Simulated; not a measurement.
CH₄ClFSSi, SMILES CS[SiH](F)Cl: vertical energies of changing the electron count, run with the program's Python interface.

Input file `ch4clfssi.xyz`:
```text
9

C    -0.65650   -1.10800   -0.90830
S     0.83570   -1.02530    0.01200
Si    0.72150    0.88570    0.96980
F    -0.58650    1.02420    1.71970
Cl    0.91970    2.35060   -0.44260
H    -0.77760   -2.00090   -1.45170
H    -1.53960   -0.97430   -0.24780
H    -0.69800   -0.24060   -1.66590
H     1.86990    1.04230    1.99770
```

`ip.py`
```python
"""Vertical ionisation energy and electron affinity of CH4ClFSSi."""

import dft as az

BASIS_SET = "def2-SVPD"
FUNCTIONAL = "pbe"


def energy(molecule, charge=0, unpaired=0):
    calc = (
        molecule.calculation()
        .basis(gaussian=BASIS_SET)
        .functional(FUNCTIONAL)
    )
    if charge:
        calc = calc.charge(charge)
    if unpaired:
        calc = calc.spin("collinear", total=unpaired)
    return calc.run(threads=1, pin="off").report["free_energy_ev"]

molecule = az.Crystal.molecule_from_extxyz("ch4clfssi.xyz")

# delta-SCF style differences, no relaxation
parent = energy(molecule, 0, 0)
cation = energy(molecule, 1, 1)
print(f"E(N)   = {parent:.5f} eV")
print(f"E(N-1) = {cation:.5f} eV  (1 unpaired)")
print(f"vertical ionisation energy {cation - parent:.3f} eV")
anion = energy(molecule, -1, 1)
print(f"E(N+1) = {anion:.5f} eV  (1 unpaired)")
print(f"vertical electron affinity {parent - anion:.3f} eV" + ("" if anion < parent else " (unbound in this basis)"))
print(f"fundamental gap IP - EA = {cation + anion - 2 * parent:.3f} eV")
```

What does it cost to change the electron count at this fixed geometry?

At this unrelaxed geometry removing an electron costs 9.25 eV and an added one is unbound in this basis (by 0.76 eV).

What the script printed:

Output of `python ip.py`:
```text
E(N)   = -35027.84342 eV
E(N-1) = -35018.59272 eV  (1 unpaired)
vertical ionisation energy 9.251 eV
E(N+1) = -35027.07889 eV  (1 unpaired)
vertical electron affinity -0.765 eV (unbound in this basis)
fundamental gap IP - EA = 10.015 eV
```

What to keep in mind:
- Total energies depend on the basis set; only differences at equal settings carry meaning.
- The geometry is a force-field or estimated start, not a minimum of this method, and the basis set is short of its limit. All parts are taken at fixed geometry, without zero-point energy. At an unrelaxed start these energies can be a whole eV from those at the minimum, and a small affinity can change sign.
- A negative electron affinity means that the anion is unbound here; its size hangs on the basis and tends to about zero as the basis grows, and so does its part in any gap built on it.
- It ran for 42 s on 1 thread of Arm Neoverse V2, with other jobs on the host, peak memory 0.38 GiB.

(Lines on the test bed's own set-up are left out of the output.)
